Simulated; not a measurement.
# Si3Sb: a trial structure relaxed

Where does Si3Sb go from the start given, Cu3Au (L1_2) type (Pm-3m, No. 221)?

Program: an electronic-structure code. Level of theory: DFT r2SCAN, scalar-relativistic, plane waves, PAW. These are calculated values, not measurements.

## Step 1: The structure to begin with

It takes space group Pm-3m (No. 221, cubic). Conventional cell: a = 4.139 Å, b = 4.139 Å, c = 4.139 Å, α = 90.00°, β = 90.00°, γ = 90.00°. Si (site symmetry 4/mmm) is surrounded by 8 Si at 2.93 Å and 4 Sb at 2.93 Å. Around Sb (site symmetry m-3m) lie 12 Si at 2.93 Å.

As a file:

```xyz
4
Lattice="4.1388 0.0000 0.0000 0.0000 4.1388 0.0000 0.0000 0.0000 4.1388" Properties=species:S:1:pos:R:3 pbc="T T T"
Si    0.0000    2.0694    2.0694
Si    2.0694    0.0000    2.0694
Si    2.0694    2.0694    0.0000
Sb    0.0000    0.0000    0.0000
```

## Step 2: Probe: one point at the start

The input, input.yaml:

```yaml
crystal:
  lattice:
    - [4.1387528297, 0.0, 0.0]
    - [0.0, 4.1387528297, 0.0]
    - [0.0, 0.0, 4.1387528297]
  atoms:
    - { symbol: Si, position: [0.0, 0.5, 0.5] }
    - { symbol: Si, position: [0.5, 0.0, 0.5] }
    - { symbol: Si, position: [0.5, 0.5, 0.0] }
    - { symbol: Sb, position: [0.0, 0.0, 0.0] }
basis:
  ecutwfc: 500
kpoints:
  mp_grid: { grid: [4, 4, 4] }
hamiltonian:
  xc: r2scan
scf:
  occupations: { method: gaussian, width: 0.1 }
  lower_state_search: "off"
output:
  forces: true
  stress: true
  eigenvalues: true
```

Command:

```bash
$ dft run input.yaml --threads 1 --pin off --max-ram 2560MiB --backend cpu --events-out ev --progress --plain --runs-dir out
```

What it wrote, shortened:

```text
[...]
SCF converged after 7 iterations
Free energy (F): -8412.594189 eV
[...]
E sigma→0 (E₀):  -8412.586270 eV
Entropy (-TS):   -0.015838 eV (-3.959 meV/atom)
Fermi energy:    11.179988 eV
[...]
--- Forces (eV/Å), atoms counted from 1 ---
  atom   1  Si     0.00000000     0.00000000     0.00000000
  atom   2  Si    -0.00000000    -0.00000000    -0.00000000
  atom   3  Si    -0.00000000     0.00000000    -0.00000000
  atom   4  Sb    -0.00000000     0.00000000    -0.00000000
[...]
--- Stress (GPa, compression-positive) ---
        4.245133      -0.000000       0.000000
       -0.000000       4.245133      -0.000000
        0.000000       0.000000       4.245133
  P = ⅓ Tr σ = 4.2451 GPa (42.451 kbar)
--- Band table (eV; the first three rows and the last of 10) ---
  k-point 0: bands = ["-19.2481", "-19.2481", "-19.2389", "-19.2389", "-19.2389", "-3.6442", "5.1114", "5.4585", "5.4585", "5.4585", "6.0839", "6.0839", "13.1880", "13.1880", "13.1880", "13.5520", "13.5520", "13.5520"]
[...]
```

Wall time 3.2 s (1 thread of Arm Neoverse V2, shared host); peak memory 0.44 GiB.

Read-out: pressure 4.2 GPa, largest force 0.00 eV/Å, gap on this mesh none (metal). With stress or forces this large, a rough relaxation on a coarse mesh goes ahead of the careful one.

## Step 3: A loose first relaxation

Edit input.yaml of step 2 so:

```diff
@@ -23 +23,6 @@
   eigenvalues: true
+relax:
+  adjacent_minimum: "off"
+  f_tol: 0.04
+  max_steps: 70
+  cell: { stress_tol: 0.4 }
```

Command:

```bash
$ dft run input.yaml --threads 1 --pin off --max-ram 2560MiB --backend cpu --events-out ev --progress --plain --runs-dir out
```

What it wrote:

```text
Warning: RAYON_NUM_THREADS=1 ignored (pool sized by the plan → 1); use --threads N
Engine: dft, aarch64-unknown-linux-gnu
Pseudopotentials: kind: paw
Pseudopotential: Si, paw, valence charge 4, recommended cutoff 500 eV (meta_gga), Si.paw
Pseudopotential: Sb, paw, valence charge 15, recommended cutoff 500 eV (meta_gga), Sb.paw
Functional definition: r2SCAN
  parameter k0 = 0.174
  parameter k1 = 0.065
  parameter a1 = 4.9479
  exchange = r2scan_x(k0 = k0, k1 = k1, a1 = a1)
  correlation = r2scan_c
Crystal: 4 atoms, lattice volume = 70.894 Å³
Basis set: ecut = 500 eV, 1791 PW (Γ), exchange–correlation on 128×128×128 points (64 copies of the dense FFT grid, shifted against one another)
Bands: 18, of which v1, the nominal top of the filled ones, is band 14 counted from 1 (13 counted from 0)
Symmetry: 48 space group operations
Space group: Pm-3m (ITA 221), of the structure as read, at distance tolerance 4.1e-5 Å
k-points: 10 of 64
Non-local potential: Si, projectors of the file, l = 0: 2, l = 1: 2, l = 2: 2
Non-local potential: Sb, projectors of the file, l = 0: 2, l = 1: 2, l = 2: 2, l = 3: 2
PAW form: soft (Blöchl's): semilocal exchange-correlation on the pseudo side does not see the compensation charge
PAW frozen core: Si, regenerated for the run's functional (the file was generated under x = pbe(κ = 0.804, μ = 0.2195149727645171), c = pbe(β = 0.06672455060314922))
PAW frozen core: Sb, regenerated for the run's functional (the file was generated under x = pbe(κ = 0.804, μ = 0.2195149727645171), c = pbe(β = 0.06672455060314922))
PAW one-centre angular grid: Si, 302 points (default); XC on 160 Gauss nodes
PAW one-centre angular grid: Sb, 590 points (default); XC on 160 Gauss nodes
Initial density: superposition of atomic densities (neutral atoms: chi_scale 0, normalization atom), corrected by the library's trained network
Initial wavefunctions: pseudopotential atomic-orbital guess
Functional: x = r2scan, c = r2scan; τ floored in thin density (d = 2e-4 eV/Å³)
SCF iter   1: F=-8412.581950 eV  HF=-8412.543261 eV  |F-HF|=3.87e-2  |Δ(HF+E_count)|=         —  Δρ=5.49e-3  dr2=1.94e-2  dr2_τ=5.28e-3  ethr=1.77e-3  ⟨swp⟩=6.9  Hψ=1046  notcnv=0
preconditioner: auto → Resta (q_TF=auto, 2.323 Å⁻¹)  ε∞=5.8  [insulator: Δε(μ)=0.149 eV  Ē_g=8.303 eV  σ=0.100 eV  W_gap=0.64  n_scr=18 (ndim 8)  ℏωp=18.2 eV  f_vac=0.000  D(μ)=3.80/eV (n_scr^D=32)  ε∞_Penn≈5.8]
SCF iter   2: F=-8412.591854 eV  HF=-8412.589197 eV  |F-HF|=2.66e-3  |Δ(HF+E_count)|=   4.59e-2  Δρ=3.33e-3  dr2=7.89e-3  dr2_τ=2.26e-5  ethr=7.18e-5  ⟨swp⟩=2.0  Hψ=424  notcnv=0  defer=6
SCF iter   3: F=-8412.593969 eV  HF=-8412.593807 eV  |F-HF|=1.61e-4  |Δ(HF+E_count)|=   4.61e-3  Δρ=9.30e-4  dr2=5.90e-4  dr2_τ=5.86e-6  ethr=2.92e-5  ⟨swp⟩=2.0  Hψ=300  notcnv=0  defer=6
SCF iter   4: F=-8412.594183 eV  HF=-8412.594146 eV  |F-HF|=3.70e-5  |Δ(HF+E_count)|=   3.39e-4  Δρ=2.23e-4  dr2=3.66e-5  dr2_τ=1.80e-7  ethr=2.18e-6  ⟨swp⟩=2.0  Hψ=348  notcnv=0  defer=6
SCF iter   5: F=-8412.594186 eV  HF=-8412.594180 eV  |F-HF|=6.64e-6  |Δ(HF+E_count)|=   3.36e-5  Δρ=8.83e-5  dr2=5.97e-6  dr2_τ=3.76e-8  ethr=1.36e-7  ⟨swp⟩=2.0  Hψ=256  notcnv=0  defer=6
SCF iter   6: F=-8412.594188 eV  HF=-8412.594188 eV  |F-HF|=4.27e-7  |Δ(HF+E_count)|=   8.11e-6  Δρ=2.75e-5  dr2=6.04e-7  dr2_τ=4.88e-9  ethr=2.21e-8  ⟨swp⟩=2.1  Hψ=264  notcnv=0  defer=6
SCF iter   7: F=-8412.594189 eV  HF=-8412.594188 eV  |F-HF|=2.14e-8  |Δ(HF+E_count)|=   6.42e-7  Δρ=6.17e-6  dr2=3.07e-8  dr2_τ=1.26e-10  ethr=3.70e-10  ⟨swp⟩=8.4  Hψ=893  notcnv=0
SCF 1 converged in 7 iterations: F = -8412.594189 eV  dr2 = 3.07e-8
relax step   1: F+E_penalty+E_count = -8412.59418850 eV  Δ(F+E_penalty+E_count) = +0.000e0 eV  max|allowed force component| = 2.095e-30 eV/Å  Δτ_max = 0.0000 Å  P = +4.245 GPa  Ω = 70.894 Å³  (7 SCF iters, dr2 threshold 1.00e-7 eV, accepted)
Crystal: 4 atoms, lattice volume = 77.809 Å³
Basis set: ecut = 500 eV, 1935 PW (Γ), exchange–correlation on 128×128×128 points (64 copies of the dense FFT grid, shifted against one another)
Initial density: handed on by an earlier stage of this run
Initial wavefunctions: those handed on with the density
iter 1 solved again at ethr=1.02e-5 eV; its pass at ethr=3.10e-3 eV (dr2=2.76e-3 eV) is discarded
SCF iter   1: F=-8412.601077 eV  HF=-8412.454836 eV  |F-HF|=1.46e-1  |Δ(HF+E_count)|=         —  Δρ=1.85e-3  dr2=3.25e-3  dr2_τ=3.20e-2  ethr=1.02e-5  ⟨swp⟩=2.2  Hψ=1366  notcnv=0
preconditioner: auto → Resta (q_TF=auto, 2.287 Å⁻¹)  ε∞=6.0  [insulator: Δε(μ)=0.124 eV  Ē_g=7.752 eV  σ=0.100 eV  W_gap=0.53  n_scr=18 (ndim 8)  ℏωp=17.4 eV  f_vac=0.000  D(μ)=3.55/eV (n_scr^D=26)  ε∞_Penn≈6.0]
SCF iter   2: F=-8412.604198 eV  HF=-8412.608447 eV  |F-HF|=4.25e-3  |Δ(HF+E_count)|=   1.54e-1  Δρ=2.20e-3  dr2=7.73e-3  dr2_τ=1.96e-5  ethr=1.02e-5  ⟨swp⟩=2.5  Hψ=419  notcnv=0
SCF iter   3: F=-8412.606517 eV  HF=-8412.607347 eV  |F-HF|=8.29e-4  |Δ(HF+E_count)|=   1.10e-3  Δρ=1.26e-3  dr2=2.21e-3  dr2_τ=2.52e-6  ethr=1.02e-5  ⟨swp⟩=2.4  Hψ=295  notcnv=0
SCF iter   4: F=-8412.607264 eV  HF=-8412.607256 eV  |F-HF|=7.84e-6  |Δ(HF+E_count)|=   9.05e-5  Δρ=2.83e-4  dr2=8.56e-5  dr2_τ=2.15e-7  ethr=8.17e-6  ⟨swp⟩=2.6  Hψ=305  notcnv=0
SCF iter   5: F=-8412.607293 eV  HF=-8412.607294 eV  |F-HF|=1.29e-6  |Δ(HF+E_count)|=   3.82e-5  Δρ=1.32e-4  dr2=2.08e-5  dr2_τ=2.32e-7  ethr=3.17e-7  ⟨swp⟩=2.5  Hψ=300  notcnv=0
SCF iter   6: F=-8412.607297 eV  HF=-8412.607299 eV  |F-HF|=2.50e-6  |Δ(HF+E_count)|=   4.80e-6  Δρ=5.91e-5  dr2=5.54e-6  dr2_τ=2.79e-8  ethr=7.70e-8  ⟨swp⟩=2.3  Hψ=265  notcnv=0
SCF iter   7: F=-8412.607298 eV  HF=-8412.607299 eV  |F-HF|=1.14e-6  |Δ(HF+E_count)|=   1.18e-7  Δρ=3.41e-5  dr2=1.97e-6  dr2_τ=7.38e-9  ethr=2.05e-8  ⟨swp⟩=1.0  Hψ=180  notcnv=0
SCF iter   8: F=-8412.607299 eV  HF=-8412.607299 eV  |F-HF|=2.54e-7  |Δ(HF+E_count)|=   2.38e-7  Δρ=1.69e-5  dr2=4.64e-7  dr2_τ=1.90e-9  ethr=7.30e-9  ⟨swp⟩=1.8  Hψ=212  notcnv=0
SCF iter   9: F=-8412.607299 eV  HF=-8412.607299 eV  |F-HF|=2.03e-8  |Δ(HF+E_count)|=   5.29e-8  Δρ=5.09e-6  dr2=4.01e-8  dr2_τ=1.71e-10  ethr=1.48e-9  ⟨swp⟩=4.7  Hψ=664  notcnv=0
SCF 2 converged in 9 iterations: F = -8412.607299 eV  dr2 = 4.01e-8
relax step   2: F+E_penalty+E_count = -8412.60729870 eV  Δ(F+E_penalty+E_count) = -1.311e-2 eV  max|allowed force component| = 7.067e-31 eV/Å  Δτ_max = 0.0000 Å  P = -3.052 GPa  Ω = 77.809 Å³  energy of the carried Pulay correction = -3.033e-4 eV  (9 SCF iters, dr2 threshold 4.00e-7 eV, accepted)
Crystal: 4 atoms, lattice volume = 74.759 Å³
Basis set: ecut = 500 eV, 1863 PW (Γ), exchange–correlation on 128×128×128 points (64 copies of the dense FFT grid, shifted against one another)
iter 1 solved again at ethr=2.43e-6 eV; its pass at ethr=3.10e-3 eV (dr2=6.55e-4 eV) is discarded
SCF iter   1: F=-8412.638662 eV  HF=-8412.623640 eV  |F-HF|=1.50e-2  |Δ(HF+E_count)|=         —  Δρ=7.22e-4  dr2=7.68e-4  dr2_τ=5.37e-3  ethr=2.43e-6  ⟨swp⟩=2.3  Hψ=1299  notcnv=0
preconditioner: auto → Resta (q_TF=auto, 2.302 Å⁻¹)  ε∞=5.9  [insulator: Δε(μ)=0.151 eV  Ē_g=8.017 eV  σ=0.100 eV  W_gap=0.64  n_scr=18 (ndim 8)  ℏωp=17.7 eV  f_vac=0.000  D(μ)=3.73/eV (n_scr^D=32)  ε∞_Penn≈5.9]
SCF iter   2: F=-8412.639538 eV  HF=-8412.639855 eV  |F-HF|=3.18e-4  |Δ(HF+E_count)|=   1.62e-2  Δρ=8.09e-4  dr2=8.58e-4  dr2_τ=1.36e-6  ethr=2.43e-6  ⟨swp⟩=2.0  Hψ=360  notcnv=0
SCF iter   3: F=-8412.639826 eV  HF=-8412.639801 eV  |F-HF|=2.49e-5  |Δ(HF+E_count)|=   5.38e-5  Δρ=3.63e-4  dr2=1.15e-4  dr2_τ=6.72e-7  ethr=2.43e-6  ⟨swp⟩=2.6  Hψ=313  notcnv=0
SCF iter   4: F=-8412.639851 eV  HF=-8412.639846 eV  |F-HF|=4.44e-6  |Δ(HF+E_count)|=   4.50e-5  Δρ=1.34e-4  dr2=1.72e-5  dr2_τ=5.08e-8  ethr=4.27e-7  ⟨swp⟩=2.6  Hψ=264  notcnv=0
SCF iter   5: F=-8412.639854 eV  HF=-8412.639854 eV  |F-HF|=8.70e-7  |Δ(HF+E_count)|=   7.24e-6  Δρ=7.90e-5  dr2=6.62e-6  dr2_τ=4.40e-8  ethr=6.36e-8  ⟨swp⟩=2.5  Hψ=269  notcnv=0
SCF iter   6: F=-8412.639856 eV  HF=-8412.639856 eV  |F-HF|=1.35e-7  |Δ(HF+E_count)|=   2.38e-6  Δρ=4.23e-5  dr2=2.11e-6  dr2_τ=9.43e-9  ethr=2.45e-8  ⟨swp⟩=2.2  Hψ=249  notcnv=0
SCF iter   7: F=-8412.639856 eV  HF=-8412.639856 eV  |F-HF|=3.77e-8  |Δ(HF+E_count)|=   5.15e-7  Δρ=1.67e-5  dr2=3.35e-7  dr2_τ=1.27e-9  ethr=1.48e-9  ⟨swp⟩=3.3  Hψ=726  notcnv=0
SCF 3 converged in 7 iterations: F = -8412.639856 eV  dr2 = 3.35e-7
relax step   3: F+E_penalty+E_count = -8412.63985644 eV  Δ(F+E_penalty+E_count) = -3.256e-2 eV  max|allowed force component| = 5.177e-31 eV/Å  Δτ_max = 0.0000 Å  P = -0.251 GPa  Ω = 74.759 Å³  energy of the carried Pulay correction = -1.731e-4 eV  (7 SCF iters, dr2 threshold 4.00e-7 eV, accepted)
Initial wavefunctions: pseudopotential atomic-orbital guess (no wavefunctions were taken with the density)
iter 1 solved again at ethr=6.30e-8 eV; its pass at ethr=3.10e-3 eV (dr2=1.70e-5 eV) is discarded
SCF iter   1: F=-8412.640043 eV  HF=-8412.640042 eV  |F-HF|=5.39e-7  |Δ(HF+E_count)|=         —  Δρ=2.52e-5  dr2=3.46e-7  dr2_τ=2.41e-7  ethr=6.30e-8  ⟨swp⟩=3.5  Hψ=1651  notcnv=0
preconditioner: auto → Resta (q_TF=auto, 2.302 Å⁻¹)  ε∞=5.9  [insulator: Δε(μ)=0.147 eV  Ē_g=8.004 eV  σ=0.100 eV  W_gap=0.61  n_scr=18 (ndim 8)  ℏωp=17.7 eV  f_vac=0.000  D(μ)=3.49/eV (n_scr^D=26)  ε∞_Penn≈5.9]
SCF iter   2: F=-8412.640045 eV  HF=-8412.640045 eV  |F-HF|=1.91e-7  |Δ(HF+E_count)|=   2.91e-6  Δρ=1.39e-5  dr2=1.01e-7  dr2_τ=3.22e-9  ethr=1.28e-9  ⟨swp⟩=2.4  Hψ=286  notcnv=0
SCF iter   3: F=-8412.640045 eV  HF=-8412.640045 eV  |F-HF|=6.03e-9  |Δ(HF+E_count)|=   2.14e-7  Δρ=2.88e-6  dr2=7.37e-9  dr2_τ=4.71e-11  ethr=3.73e-10  ⟨swp⟩=2.0  Hψ=268  notcnv=0
SCF iter   4: F=-8412.640045 eV  HF=-8412.640045 eV  |F-HF|=7.26e-10  |Δ(HF+E_count)|=   7.19e-9  Δρ=9.45e-7  dr2=6.85e-10  dr2_τ=1.11e-11  ethr=9.48e-12  ⟨swp⟩=5.3  Hψ=684  notcnv=0
SCF 4 converged in 4 iterations: F = -8412.640045 eV  dr2 = 6.85e-10
relax step   4: F+E_penalty+E_count = -8412.64004521 eV  Δ(F+E_penalty+E_count) = -1.888e-4 eV  max|allowed force component| = 4.026e-31 eV/Å  Δτ_max = 0.0000 Å  P = -0.249 GPa  Ω = 74.759 Å³  stress off target by 2.49e-1 GPa  SCF on the basis re-selected at this cell (its energy is not comparable with the rows above)  (4 SCF iters)
basis re-selected at this cell: Δ(F+E_penalty+E_count) = -1.888e-4 eV, ΔP = +0.001 GPa vs the last step (what re-selecting the basis moved, of the pressure what is left beyond the Pulay correction that the steps carried, after the strain that the cell walked since its last selection, with what the two solves' SCF thresholds leave and, on support functions, any second-order correction that the steps lacked; it is no measure of the basis error at this ecutwfc). This SCF's stress stands 2.49e-1 GPa from its target on what of the cell is left free (relax.cell.stress_tol is 4.00e-1 GPa) and its largest allowed force component is 4.03e-31 eV/Å (relax.f_tol is 4.00e-2 eV/Å): within both
SCF converged after 4 iterations
Free energy (F): -8412.640045 eV
Harris-Foulkes:  -8412.640045 eV  (|F-HF|=7.26e-10)
Internal energy: -8412.622589 eV  (E = F + TS)
E sigma→0 (E₀):  -8412.631317 eV
Entropy (-TS):   -0.017456 eV (-4.364 meV/atom)
Fermi energy:    10.468208 eV
--- Per-component energies (eV) ---
  E_band       = -119.805453
  E_kinetic    = 322.206464
  E_local      = -1783.179944  (includes V_loc(G=0)·N_el)
  E_nonlocal   = 437.899044
  E_hartree    = 826.734903
  E_xc         = -280.895469
  E_vxc        = -252.451557  (∫ρ·V_xc dr)
  E_paw        = -6157.840262  (= ΣΔE_a)
  E_vpaw       = -511.493452  (= ΣTr[D̂ρ^β])
  E_aug_tail   = 0.000017  (compensation charges beyond the density's cutoff)
  E_vtau       = 13.744963  (kinetic-family band-sum trace: ∫τ·v_τ [+ j·A + Jᵃ·Aᵃ] dr)
  E_ewald      = -1777.824080
  E_core_change = 0.276738  (= ΣΔE_core)
  E_smearing   = -0.017456  (= −TS)
  E_closure    = 0.000000  (closes the sum)
  Σ components = -8412.640045   (vs F -8412.640045, Δ=0.00e0)
--- Forces (eV/Å), atoms counted from 1 ---
  atom   1  Si     0.00000000     0.00000000     0.00000000
  atom   2  Si    -0.00000000     0.00000000     0.00000000
  atom   3  Si     0.00000000    -0.00000000     0.00000000
  atom   4  Sb     0.00000000     0.00000000    -0.00000000
  max |Σ_I F_I| component: 4.27e-31 eV/Å
--- Stress (GPa, compression-positive) ---
       -0.249482       0.000000       0.000000
        0.000000      -0.249482      -0.000000
        0.000000      -0.000000      -0.249482
  P = ⅓ Tr σ = -0.2495 GPa (-2.495 kbar)
--- Band table (eV; the first three rows and the last of 10) ---
  k-point 0: bands = ["-19.9662", "-19.9662", "-19.9585", "-19.9585", "-19.9585", "-3.9259", "4.2812", "4.9740", "4.9740", "4.9740", "5.2977", "5.2977", "12.3576", "12.3576", "12.3576", "12.6455", "12.6455", "12.6455"]
  k-point 1: bands = ["-19.9660", "-19.9625", "-19.9597", "-19.9597", "-19.9584", "-3.3894", "1.1660", "5.0224", "5.5220", "5.5220", "5.6555", "9.5930", "9.8944", "9.8944", "10.5469", "10.5601", "13.0156", "13.0156"]
  k-point 2: bands = ["-19.9658", "-19.9610", "-19.9610", "-19.9587", "-19.9583", "-2.1937", "-1.1066", "5.5526", "6.1803", "6.8301", "6.8301", "7.5882", "7.5882", "9.0311", "9.2002", "14.4118", "14.4326", "14.4326"]
  k-point 9: bands = ["-19.9639", "-19.9639", "-19.9639", "-19.9544", "-19.9544", "0.4977", "2.6799", "2.6799", "2.6799", "3.5066", "3.5066", "3.5066", "4.3961", "16.6389", "16.6389", "16.6389", "17.1780", "17.1780"]
--- Relaxed structure (3 steps of the walk, 3 accepted, 1 SCFs on fresh bases) ---
  F+E_penalty+E_count = -8412.64004521 eV   max|allowed force component| = 4.026e-31 eV/Å   (the final SCF, on the basis selected at the relaxed cell)
  cell:  # Å, volume = 74.7592 Å³
    - [4.212645285638301, 4.132724672330943e-34, 1.1555579666323415e-33]
    - [-2.2870418089598426e-34, 4.212645285638301, -6.419766481290785e-35]
    - [1.1555579666323415e-33, -1.925929944387236e-34, 4.212645285638301]
  atoms:
    - { symbol: Si, position: [-6.24089677854255e-36, 0.5, 0.5] }
    - { symbol: Si, position: [0.5, 1.2118246171918539e-37, 0.5] }
    - { symbol: Si, position: [0.5, 0.5, -1.2118246171933239e-36] }
    - { symbol: Sb, position: [-3.3325176972864336e-36, 5.937940624246812e-36, -2.4236492343837587e-37] }
```

It took 11 s on 1 thread of Arm Neoverse V2, shared host; peak memory 0.45 GiB.

Step by step:

```
step  E - E(step 1) (eV/cell)  largest force component (eV/Å)  pressure (GPa)  volume (Å³)
   1                   0.0000                          0.0000            4.25        70.89
   2                  -0.0131                          0.0000           -3.05        77.81
   3                  -0.0457                          0.0000           -0.25        74.76
   4                  -0.0459                          0.0000           -0.25        74.76
```

Step 1 is the start. Step 4 repeats the geometry before it on a plane-wave basis chosen anew for that cell, so its energy need not be comparable with the rows above.

|  | before | after | change |
| --- | --- | --- | --- |
| a (Å) | 4.139 | 4.213 | +1.8 % |
| b (Å) | 4.139 | 4.213 | +1.8 % |
| c (Å) | 4.139 | 4.213 | +1.8 % |
| volume (Å³/atom) | 17.72 | 18.69 | +5.5 % |
| shortest distance (Å) | 2.927 | 2.979 | +1.8 % |
| space group (0.01 Å) | Pm-3m | Pm-3m | same |

Forces and stress were held to the start's 48 operations: a distortion of lower symmetry was not tested.

[end of part 1 of 3]
